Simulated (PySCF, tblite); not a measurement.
# C₆H₆BClO₂: Lewis adducts, NMR shifts

What do calculations give for the Lewis adducts, NMR shifts of C₆H₆BClO₂ (`OB(O)c1cccc(Cl)c1`)?

Computed with tblite 0.8.0 and PySCF 2.14.0 and routines of our own; the level stands in each step. Atoms count from 0.

### 1 The starting structure

16 atoms, charge 0, multiplicity 1; geometry from: start built from the parent or by distance geometry.

### 2 Geometry optimisation with GFN2-xTB

Job settings and geometry (Å):

```
{"job": {"kind": "relax", "xc": "GFN2-xTB", "basis": "xTB"}, "charge": 0, "multiplicity": 1}
O      2.747200     1.365400    -0.122000
B      2.015800     0.099300    -0.141000
O      2.815800    -1.158300    -0.133400
C      0.448700     0.063200    -0.138500
C     -0.293100     1.238200    -0.096700
C     -1.698600     1.200900    -0.116000
C     -2.354400    -0.019000    -0.127100
C     -1.613700    -1.208800    -0.120800
Cl    -2.455300    -2.765100    -0.138000
C     -0.235100    -1.185400    -0.121500
H      2.852900     1.582100     0.834800
H      2.930300    -1.380000     0.818200
H      0.196000     2.206900    -0.084200
H     -2.246600     2.122900    -0.108400
H     -3.444700    -0.030900    -0.114900
H      0.319600    -2.113300    -0.113200
```

Command:

```sh
OMP_NUM_THREADS=1 python redox_run.py task.json out
```

The driver reads the jobs from task.json and runs them one after another.

The log of the run:

```text
step      E/eV     max force
  0    -812.10718    2.792
  1    -812.38044    1.786
  2    -812.49215    1.153
  3    -812.51538    0.720
  4    -812.55142    0.403
  5    -812.56748    0.484
  6    -812.59989    0.521
  7    -812.63974    0.816
  8    -812.69650    1.537
  9    -812.78393    1.016
 10    -812.88531    1.660
 11    -812.93748    1.505
 12    -813.03674    0.631
 13    -813.08419    0.914
 14    -813.14926    0.960
 15    -813.21959    0.829
 16    -813.29989    0.769
 17    -813.29173    1.540
 18    -813.37480    0.624
 19    -813.40401    0.488
 20    -813.45494    0.335
 21    -813.46716    0.310
 22    -813.48522    0.337
 23    -813.49375    0.267
 24    -813.50379    0.220
 25    -813.50800    0.143
 26    -813.51019    0.097
 27    -813.51170    0.110
 28    -813.51349    0.125
 29    -813.51512    0.126
 30    -813.51666    0.138
 31    -813.51845    0.132
 32    -813.52080    0.130
 33    -813.52346    0.138
 34    -813.52594    0.108
 35    -813.52815    0.147
 36    -813.53073    0.190
 37    -813.53448    0.221
 38    -813.53875    0.194
 39    -813.54224    0.111
 40    -813.54460    0.096
 41    -813.54631    0.124
 42    -813.54778    0.107
 43    -813.54904    0.093
 44    -813.54994    0.086
 45    -813.55061    0.076
 46    -813.55119    0.066
 47    -813.55157    0.047
 48    -813.55178    0.038
 49    -813.55192    0.033
 50    -813.55203    0.035
 51    -813.55211    0.025
 52    -813.55217    0.021
 53    -813.55223    0.026
 54    -813.55229    0.030
 55    -813.55235    0.024
 56    -813.55238    0.013
 57    -813.55241    0.012
 58    -813.55244    0.013
 59    -813.55247    0.014
 60    -813.55248    0.009
```

Relaxation path: (not every step is listed)

| step | energy from step 0 (eV) | largest force (eV/Å) |
| --- | --- | --- |
| 0 | 0.0000 | 2.7919 |
| 1 | -0.2733 | 1.7859 |
| 2 | -0.3850 | 1.1535 |
| 3 | -0.4082 | 0.7196 |
| 4 | -0.4442 | 0.4026 |
| 5 | -0.4603 | 0.4837 |
| 6 | -0.4927 | 0.5207 |
| 7 | -0.5326 | 0.8162 |
| 8 | -0.5893 | 1.5370 |
| 12 | -0.9296 | 0.6308 |
| 16 | -1.1927 | 0.7686 |
| 20 | -1.3478 | 0.3347 |
| 24 | -1.3966 | 0.2203 |
| 28 | -1.4063 | 0.1252 |
| 32 | -1.4136 | 0.1296 |
| 36 | -1.4235 | 0.1904 |
| 40 | -1.4374 | 0.0956 |
| 44 | -1.4428 | 0.0860 |
| 48 | -1.4446 | 0.0385 |
| 52 | -1.4450 | 0.0212 |
| 55 | -1.4452 | 0.0241 |
| 56 | -1.4452 | 0.0135 |
| 57 | -1.4452 | 0.0122 |
| 58 | -1.4453 | 0.0127 |
| 59 | -1.4453 | 0.0136 |
| 60 | -1.4453 | 0.0091 |

Close pairs (by a distance rule), those that changed most:

| bond | before (Å) | after (Å) | change (Å) |
| --- | --- | --- | --- |
| B1–O2 | 1.491 | 1.355 | -0.136 |
| O0–B1 | 1.462 | 1.356 | -0.107 |
| C7–Cl8 | 1.769 | 1.732 | -0.037 |
| C3–C9 | 1.424 | 1.394 | -0.029 |
| O0–H10 | 0.987 | 0.958 | -0.029 |
| O2–H11 | 0.984 | 0.958 | -0.026 |
| C4–C5 | 1.406 | 1.383 | -0.023 |
| C6–C7 | 1.402 | 1.385 | -0.016 |

The next job starts from the end point, and lists it.

### 3 Harmonic vibrations with GFN2-xTB

Job settings and geometry (Å):

```
{"job": {"kind": "ir", "xc": "GFN2-xTB", "basis": "xTB"}, "charge": 0, "multiplicity": 1}
O      2.542906     1.295119     0.256878
B      1.934896     0.085453     0.185192
O      2.600576    -1.093418     0.237018
C      0.364071     0.048666     0.033855
C     -0.382285     1.224598    -0.035890
C     -1.758502     1.189010    -0.166238
C     -2.424568    -0.022908    -0.234247
C     -1.687933    -1.194353    -0.167914
Cl    -2.508851    -2.717110    -0.254810
C     -0.312188    -1.168741    -0.034163
H      3.496536     1.302600     0.348725
H      3.553320    -1.059208     0.330682
H      0.137041     2.169018     0.013609
H     -2.322406     2.108592    -0.216600
H     -3.497957    -0.062029    -0.337720
H      0.250148    -2.087403     0.018803
```

The log of the run:

```text
mode    cm-1     km/mol
  1      34.5      0.00
  2     111.2      2.88
  3     117.9      5.92
  4     180.8      0.54
  5     251.8      3.68
  6     311.8      7.37
  7     371.7      4.76
  8     372.5      4.38
  9     424.2      1.45
 10     433.6      1.34
 11     515.4     37.29
 12     522.6      0.02
 13     575.6    121.51
 14     605.4    266.77
 15     648.3      7.93
 16     665.3     11.87
 17     774.7      9.69
 18     790.0     19.38
 19     892.8      0.72
 20     902.5      0.06
 21     919.2    249.40
 22     928.6      0.01
 23     951.5     54.99
 24     976.3     27.78
 25    1103.3      2.34
 26    1115.0     12.98
 27    1126.4      0.31
 28    1182.7      0.77
 29    1247.5     36.78
 30    1257.1    418.72
 31    1282.2    264.93
 32    1311.8      1.31
 33    1404.2     42.29
 34    1448.0     14.64
 35    1560.2     17.27
 36    1587.8      2.32
 37    3081.2     22.27
 38    3098.2     21.61
 39    3103.3     20.52
 40    3108.4      7.16
 41    3602.2      2.85
 42    3605.5      4.42
ZPE 290.113  H(298)-E 317.452  G(298)-E 198.655 kJ/mol  S 398.45 J/(mol K)
```

Which atoms move in the most intense modes:

| cm⁻¹ | km/mol | atoms |
| --- | --- | --- |
| 515 | 37.3 | B1 20 %, O2 15 %, O0 14 %, H10 11 % |
| 576 | 121.5 | H10 25 %, H11 25 %, C7 18 %, C3 11 % |
| 605 | 266.8 | B1 43 %, H11 11 %, H10 11 % |
| 919 | 249.4 | H11 47 %, H10 43 % |
| 952 | 55.0 | O0 23 %, O2 23 %, H10 20 %, H11 16 % |
| 1257 | 418.7 | B1 71 %, O0 13 %, O2 12 % |
| 1282 | 264.9 | B1 47 %, C3 13 % |
| 1404 | 42.3 | C7 21 %, C3 19 %, H14 13 %, C9 11 % |

### 4 Geometry optimisation at PBE0-D3(BJ)/ma-def2-SVP

Settings changed since step 3:

```diff
@@ -1,2 +1,2 @@
-{"job": {"kind": "ir", "xc": "GFN2-xTB", "basis": "xTB"}, "charge": 0, "multiplicity": 1}
+{"job": {"xc": "PBE0", "basis": "ma-def2-SVP", "d3": "d3bj", "grid": 1, "kind": "geom"}, "charge": 0, "multiplicity": 1}
 O      2.542906     1.295119     0.256878
```

The log of the run:

```text
step   0  E = -866.84685419  max force = 0.011258
step   1  E = -866.84819550  max force = 0.002026
step   2  E = -866.84821193  max force = 0.000127
step   3  E = -866.84821603  max force = 0.001365
step   4  E = -866.84822066  max force = 0.001308
step   5  E = -866.84822493  max force = 0.000314
optimisation converged
```

Wall time 2.4 min (1 thread of Arm Neoverse V1, shared host); peak memory 0.91 GiB.

Relaxation path:

| step | energy from step 0 (eV) | largest force component (eV/Å) |
| --- | --- | --- |
| 0 | 0.0000 | 0.5789 |
| 1 | -0.0365 | 0.1042 |
| 2 | -0.0369 | 0.0065 |
| 3 | -0.0371 | 0.0702 |
| 4 | -0.0372 | 0.0673 |
| 5 | -0.0373 | 0.0161 |

Distances of close pairs at the start and the end, largest changes first:

| bond | before (Å) | after (Å) | change (Å) |
| --- | --- | --- | --- |
| C4–H12 | 1.079 | 1.092 | +0.013 |
| C9–H15 | 1.078 | 1.092 | +0.013 |
| B1–C3 | 1.579 | 1.565 | -0.013 |
| C5–H13 | 1.080 | 1.093 | +0.013 |
| C6–H14 | 1.079 | 1.092 | +0.012 |
| B1–O2 | 1.355 | 1.367 | +0.012 |
| O0–B1 | 1.356 | 1.367 | +0.011 |
| C4–C5 | 1.383 | 1.393 | +0.010 |

The end geometry:

| atom | x (Å) | y (Å) | z (Å) |
| --- | --- | --- | --- |
| O0 | 2.5171 | 1.3236 | 0.3294 |
| B1 | 1.9176 | 0.0961 | 0.2741 |
| O2 | 2.5891 | -1.0875 | 0.4009 |
| C3 | 0.3688 | 0.0466 | 0.0532 |
| C4 | -0.3802 | 1.2275 | -0.0529 |
| C5 | -1.7582 | 1.1824 | -0.2508 |
| C6 | -2.4145 | -0.0435 | -0.3498 |
| C7 | -1.6713 | -1.2180 | -0.2452 |
| Cl8 | -2.4855 | -2.7520 | -0.3722 |
| C9 | -0.2951 | -1.1848 | -0.0442 |
| H10 | 3.4675 | 1.3308 | 0.4671 |
| H11 | 3.5391 | -1.0334 | 0.5299 |
| H12 | 0.1307 | 2.1901 | 0.0217 |
| H13 | -2.3341 | 2.1074 | -0.3313 |
| H14 | -3.4934 | -0.0941 | -0.5071 |
| H15 | 0.2670 | -2.1174 | 0.0349 |

| at the end point | value |
| --- | --- |
| rotational constants (GHz, main isotopes) | 2.152, 0.666, 0.509 |
| dipole moment (D) | 3.89 |

### 5 Optimising the geometry with GFN2-xTB

This step treats H2O, `O`.

Job settings and geometry (Å):

```
{"job": {"kind": "relax", "xc": "GFN2-xTB", "basis": "xTB"}, "charge": 0, "multiplicity": 1}
O      0.010300     0.380100    -0.005300
H     -0.805800    -0.186600    -0.023000
H      0.818500    -0.198500     0.003200
```

The log of the run:

```text
step      E/eV     max force
  0    -137.91774    1.505
  1    -137.96741    0.342
  2    -137.97109    0.276
  3    -137.97626    0.135
  4    -137.97654    0.017
  5    -137.97654    0.001
```

Step by step:

| step | energy from step 0 (eV) | largest force (eV/Å) |
| --- | --- | --- |
| 0 | 0.0000 | 1.5045 |
| 1 | -0.0497 | 0.3418 |
| 2 | -0.0533 | 0.2760 |
| 3 | -0.0585 | 0.1350 |
| 4 | -0.0588 | 0.0170 |
| 5 | -0.0588 | 0.0014 |

Distances of close pairs at the start and the end, largest changes first:

| bond | before (Å) | after (Å) | change (Å) |
| --- | --- | --- | --- |
| O0–H2 | 0.994 | 0.959 | -0.035 |
| O0–H1 | 0.994 | 0.959 | -0.035 |

The final coordinates are the input of the step that follows.

### 6 Infrared spectrum with GFN2-xTB

Job settings and geometry (Å):

```
{"job": {"kind": "ir", "xc": "GFN2-xTB", "basis": "xTB"}, "charge": 0, "multiplicity": 1}
O      0.010365     0.377659    -0.005300
H     -0.765734    -0.185763    -0.022359
H      0.778330    -0.196972     0.002552
```

The log of the run:

```text
mode    cm-1     km/mol
  1    1539.4    133.26
  2    3643.6      6.77
  3    3651.9     16.45
ZPE 52.844  H(298)-E 62.771  G(298)-E 6.537 kJ/mol  S 188.61 J/(mol K)
```

Which atoms move in the most intense modes:

| cm⁻¹ | km/mol | atoms |
| --- | --- | --- |
| 1539 | 133.3 | H2 46 %, H1 46 % |
| 3644 | 6.8 | H1 50 %, H2 47 % |
| 3652 | 16.4 | H2 48 %, H1 45 % |

### 7 Geometry optimisation at PBE0-D3(BJ)/ma-def2-SVP

This step treats H2O, `O`.

Job settings and geometry (Å):

```
{"job": {"xc": "PBE0", "basis": "ma-def2-SVP", "d3": "d3bj", "grid": 1, "kind": "geom"}, "charge": 0, "multiplicity": 1}
O      0.010365     0.377659    -0.005300
H     -0.765734    -0.185763    -0.022359
H      0.778330    -0.196972     0.002552
```

The log of the run:

```text
step   0  E = -76.29191140  max force = 0.006717
step   1  E = -76.29205880  max force = 0.000477
step   2  E = -76.29205901  max force = 0.000066
optimisation converged
```

Run time: 0.45 s. Hardware: 1 thread of Arm Neoverse V1, shared host.

Along the way:

| step | energy from step 0 (eV) | largest force component (eV/Å) |
| --- | --- | --- |
| 0 | 0.0000 | 0.3454 |
| 1 | -0.0040 | 0.0245 |
| 2 | -0.0040 | 0.0034 |

Distances of close pairs at the start and the end, largest changes first:

| bond | before (Å) | after (Å) | change (Å) |
| --- | --- | --- | --- |
| O0–H2 | 0.959 | 0.962 | +0.002 |
| O0–H1 | 0.959 | 0.962 | +0.002 |

Final coordinates:

```xyz
3
H2O
O     0.01005    0.38932   -0.00504
H    -0.75040   -0.19327    0.07895
H     0.76323   -0.20113   -0.09897
```

| at the end point | value |
| --- | --- |
| point group (found at 0.08 Å tolerance) | C2v |
| rotational constants (GHz, main isotopes) | 820.6, 431.8, 282.9 |
| dipole moment (D) | 2.20 |

### 8 Single point (C6H6BClO2): wB97X-D3(BJ)/ma-def2-SVP

Geometry: PBE0-D3(BJ)/ma-def2-SVP.

Job settings and geometry (Å):

```
{"job": {"kind": "sp", "xc": "wB97X", "basis": "ma-def2-SVP", "d3": "d3bj", "grid": 2}, "charge": 0, "multiplicity": 1}
O      2.517099     1.323581     0.329368
B      1.917568     0.096053     0.274091
O      2.589114    -1.087487     0.400871
C      0.368819     0.046602     0.053201
C     -0.380190     1.227466    -0.052915
C     -1.758168     1.182423    -0.250832
C     -2.414519    -0.043509    -0.349806
C     -1.671286    -1.217985    -0.245219
Cl    -2.485530    -2.752011    -0.372198
C     -0.295085    -1.184809    -0.044247
H      3.467480     1.330836     0.467087
H      3.539100    -1.033449     0.529883
H      0.130736     2.190102     0.021742
H     -2.334087     2.107397    -0.331266
H     -3.493434    -0.094139    -0.507139
H      0.266992    -2.117394     0.034886
```

The log of the run:

```text
coarse grid: 15120 points
cycle   1  E = -867.3502376976  dE =  2.100e+00  |g| = 8.122e-01  |ddm| = 1.052e+01
cycle   2  E = -867.3848614538  dE = -3.462e-02  |g| = 7.837e-01  |ddm| = 4.796e+00
cycle   3  E = -867.4976718474  dE = -1.128e-01  |g| = 5.596e-02  |ddm| = 2.256e+00
cycle   4  E = -867.4986571838  dE = -9.853e-04  |g| = 2.306e-02  |ddm| = 3.437e-01
cycle   5  E = -867.4987919621  dE = -1.348e-04  |g| = 1.079e-02  |ddm| = 1.404e-01
cycle   6  E = -867.4988239320  dE = -3.197e-05  |g| = 2.006e-03  |ddm| = 3.647e-02
cycle   7  E = -867.4988255869  dE = -1.655e-06  |g| = 7.065e-04  |ddm| = 2.400e-02
final grid: 144856 points
cycle   8  E = -867.6107361293  dE = -3.006e-05  |g| = 5.041e-03  |ddm| = 1.590e-01
cycle   9  E = -867.6107371293  dE = -1.000e-06  |g| = 4.852e-03  |ddm| = 2.465e-02
cycle  10  E = -867.6107412340  dE = -4.105e-06  |g| = 3.162e-04  |ddm| = 9.078e-03
cycle  11  E = -867.6107412613  dE = -2.732e-08  |g| = 1.162e-04  |ddm| = 2.038e-03
cycle  12  E = -867.6107412657  dE = -4.439e-09  |g| = 3.690e-05  |ddm| = 7.953e-04
converged SCF energy = -867.6107412657
```

Wall time 27 s (1 thread of Arm Neoverse V1, shared host); peak memory 1 GiB.

Orbitals, density, ELF and potential are computed afterwards from the orbital file.

Frontier orbitals at wB97X/ma-def2-SVP, with the share of their density that lies nearest to each atom:

| orbital | energy (eV) | lies on |
| --- | --- | --- |
| HOMO | -9.25 | Cl8 23 %; C4, C7 about 21 % each; C6, C9 about 8 % each |
| LUMO | 0.65 | H10, H11 about 39 % each; O0, O2 about 6 % each |

ELF in a plane through or near 16 of the atoms.

Ten even steps from '0' (0.00) to '9' (1.00):
```
0000000000000000000000000000
0000000000000000001000000000
0000000000000000045421000000
0000000000000100178874210000
0000000011008970188128640000
0000011267219995055748861000
0000366688509996258568860000
0000799736503722813533200000
0000588778334843815611100000
0000000135292373166289991000
0000122362292262051689993000
0000799757235854669669991000
0000799768304653893400000000
0000133688139995589960000000
0000000354069992199992000000
0000000000059970089992000000
0000000000002200015510000000
0000000000000000000000000000
0000000000000000000000000000
0000000000000000000000000000
```
The map spans 12.4 Å across and 10.3 Å up, centred on the molecule. Atoms in the plane (x, y in Å): O0 (-2.6, -1.1), B1 (-1.9, 0.1), O2 (-2.5, 1.3), C3 (-0.4, 0.0), C4 (0.3, -1.3), C5 (1.7, -1.3), C6 (2.4, -0.1), C7 (1.8, 1.1), Cl8 (2.7, 2.5), C9 (0.4, 1.2), H10 (-3.6, -1.1), H11 (-3.5, 1.3), H12 (-0.3, -2.2), H13 (2.2, -2.3), H14 (3.5, -0.2), H15 (-0.1, 2.1).

On the surface of density 0.002 e/bohr³ the electrostatic potential runs from -0.96 V near O2 to 3.08 V near H10.

### 9 Geometry optimisation with GFN2-xTB

This step treats C6H7BClO2−, `O[BH-](O)c1cccc(Cl)c1`.

Job settings and geometry (Å):

```
{"job": {"kind": "relax", "xc": "GFN2-xTB", "basis": "xTB"}, "charge": -1, "multiplicity": 1}
O      2.533300     1.317500     0.324100
B      1.906800     0.104700     0.251100
O      2.606600    -1.095100     0.404100
C      0.366300     0.061200     0.032600
C     -0.383400     1.223600    -0.041600
C     -1.769200     1.180700    -0.259600
C     -2.414100    -0.037700    -0.360800
C     -1.659800    -1.209000    -0.240200
Cl    -2.476500    -2.758800    -0.373400
C     -0.304400    -1.187500    -0.038900
H      3.460600     1.326900     0.460200
H      3.530600    -1.040200     0.529800
H      0.119600     2.192400     0.038300
H     -2.326700     2.105500    -0.340100
H     -3.500900    -0.077200    -0.506600
H      0.260600    -2.115500     0.055900
H      1.708200     0.206100     1.472300
```

The log of the run:

```text
step      E/eV     max force
  0    -830.21023    5.406
  1    -831.09966    3.280
  2    -831.86426    1.735
  3    -832.00064    1.357
  4    -832.12065    1.430
  5    -832.24900    0.700
  6    -832.28380    0.427
  7    -832.29403    0.386
  8    -832.30844    0.310
  9    -832.32082    0.380
 10    -832.33397    0.300
 11    -832.34201    0.259
 12    -832.34705    0.142
 13    -832.35003    0.123
 14    -832.35203    0.111
 15    -832.35377    0.124
 16    -832.35561    0.098
 17    -832.35759    0.105
 18    -832.35969    0.125
 19    -832.36170    0.145
 20    -832.36353    0.113
 21    -832.36526    0.116
 22    -832.36695    0.126
 23    -832.36842    0.126
 24    -832.36956    0.098
 25    -832.37041    0.075
 26    -832.37121    0.079
 27    -832.37218    0.103
 28    -832.37341    0.117
 29    -832.37496    0.102
 30    -832.37671    0.101
 31    -832.37830    0.098
 32    -832.37935    0.090
 33    -832.37994    0.057
 34    -832.38036    0.049
 35    -832.38089    0.070
 36    -832.38153    0.100
 37    -832.38214    0.087
 38    -832.38258    0.044
 39    -832.38289    0.043
 40    -832.38316    0.044
 41    -832.38334    0.040
 42    -832.38343    0.020
 43    -832.38349    0.021
 44    -832.38357    0.026
 45    -832.38367    0.036
 46    -832.38381    0.035
 47    -832.38396    0.033
 48    -832.38414    0.034
 49    -832.38435    0.053
 50    -832.38455    0.053
 51    -832.38468    0.026
 52    -832.38475    0.016
 53    -832.38480    0.022
 54    -832.38486    0.030
 55    -832.38491    0.024
 56    -832.38495    0.015
 57    -832.38497    0.014
 58    -832.38499    0.020
 59    -832.38502    0.020
 60    -832.38504    0.014
 61    -832.38506    0.008
```

Relaxation path: (not every step is listed)

| step | energy from step 0 (eV) | largest force (eV/Å) |
| --- | --- | --- |
| 0 | 0.0000 | 5.4057 |
| 1 | -0.8894 | 3.2803 |
| 2 | -1.6540 | 1.7353 |
| 3 | -1.7904 | 1.3570 |
| 4 | -1.9104 | 1.4301 |
| 5 | -2.0388 | 0.7004 |
| 6 | -2.0736 | 0.4271 |
| 7 | -2.0838 | 0.3856 |
| 8 | -2.0982 | 0.3103 |
| 12 | -2.1368 | 0.1421 |
| 16 | -2.1454 | 0.0981 |
| 20 | -2.1533 | 0.1126 |
| 24 | -2.1593 | 0.0982 |
| 28 | -2.1632 | 0.1166 |
| 32 | -2.1691 | 0.0898 |
| 36 | -2.1713 | 0.0998 |
| 40 | -2.1729 | 0.0443 |
| 44 | -2.1733 | 0.0261 |
| 48 | -2.1739 | 0.0340 |
| 52 | -2.1745 | 0.0159 |
| 56 | -2.1747 | 0.0153 |
| 57 | -2.1747 | 0.0140 |
| 58 | -2.1748 | 0.0195 |
| 59 | -2.1748 | 0.0205 |
| 60 | -2.1748 | 0.0140 |
| 61 | -2.1748 | 0.0083 |

Close pairs (by a distance rule), those that changed most:

| bond | before (Å) | after (Å) | change (Å) |
| --- | --- | --- | --- |
| O0–B1 | 1.367 | 1.496 | +0.129 |
| B1–O2 | 1.397 | 1.494 | +0.097 |
| B1–C3 | 1.557 | 1.625 | +0.069 |
| C3–C9 | 1.419 | 1.393 | -0.026 |
| O2–H11 | 0.934 | 0.957 | +0.023 |
| C4–C5 | 1.403 | 1.383 | -0.021 |
| O0–H10 | 0.937 | 0.957 | +0.019 |
| C6–C7 | 1.398 | 1.382 | -0.016 |

The final coordinates are the input of the step that follows.

### 10 Harmonic vibrations with GFN2-xTB

Job settings and geometry (Å):

```
{"job": {"kind": "ir", "xc": "GFN2-xTB", "basis": "xTB"}, "charge": -1, "multiplicity": 1}
O      2.503812     1.357747     0.076735
B      1.894730     0.114602     0.644772
O      2.580072    -1.119380     0.154248
C      0.330560     0.056564     0.207609
C     -0.421524     1.214797     0.025325
C     -1.765298     1.174412    -0.297598
C     -2.413445    -0.041964    -0.446471
C     -1.667944    -1.192082    -0.267374
Cl    -2.481140    -2.733632    -0.453308
C     -0.327305    -1.161635     0.049590
H      3.440651     1.337744     0.269945
H      3.507338    -1.052595     0.380006
H      0.082568     2.163539     0.135233
H     -2.328232     2.090301    -0.440646
H     -3.464406    -0.095328    -0.696275
H      0.237112    -2.073101     0.171805
H      1.950106     0.157674     1.893346
```

The log of the run:

```text
mode    cm-1     km/mol
  1      24.8      0.07
  2      62.4     44.63
  3     104.6      2.36
  4     109.6      2.65
  5     176.3      0.93
  6     234.5     28.89
  7     253.3    109.19
  8     277.0     38.58
  9     350.0      5.53
 10     382.2      5.43
 11     395.0      6.39
 12     438.9     23.82
 13     450.8      4.86
 14     577.4      6.64
 15     636.1      3.16
 16     663.3     22.07
 17     747.5     94.18
 18     780.5      9.32
 19     815.3    148.02
 20     818.0    104.84
 21     867.4      2.61
 22     892.2      0.90
 23     922.6      0.16
 24     966.0     36.26
 25     976.4    141.64
 26     981.2    230.50
 27    1085.2     63.34
 28    1102.1     63.94
 29    1112.5     20.13
 30    1127.8     32.78
 31    1179.9      7.43
 32    1197.0    209.34
 33    1248.2      1.21
 34    1319.5      7.91
 35    1405.1      9.17
 36    1442.7      6.69
 37    1551.7     30.20
 38    1584.3     22.63
 39    1902.4    641.23
 40    3013.6    108.74
 41    3057.8     74.06
 42    3085.5     48.39
 43    3097.6     13.38
 44    3645.6     12.15
 45    3648.0     46.70
ZPE 303.312  H(298)-E 334.110  G(298)-E 208.046 kJ/mol  S 422.82 J/(mol K)
```

Which atoms move in the most intense modes:

| cm⁻¹ | km/mol | atoms |
| --- | --- | --- |
| 253 | 109.2 | H11 35 %, H10 27 % |
| 815 | 148.0 | B1 53 %, O2 27 % |
| 818 | 104.8 | B1 55 %, O0 23 % |
| 976 | 141.6 | H16 60 %, H11 23 % |
| 981 | 230.5 | H10 51 %, H11 33 % |
| 1197 | 209.3 | B1 31 %, H11 12 %, H10 12 %, C3 12 % |
| 1902 | 641.2 | H16 95 % |
| 3014 | 108.7 | H13 89 % |

[end of part 1 of 4]
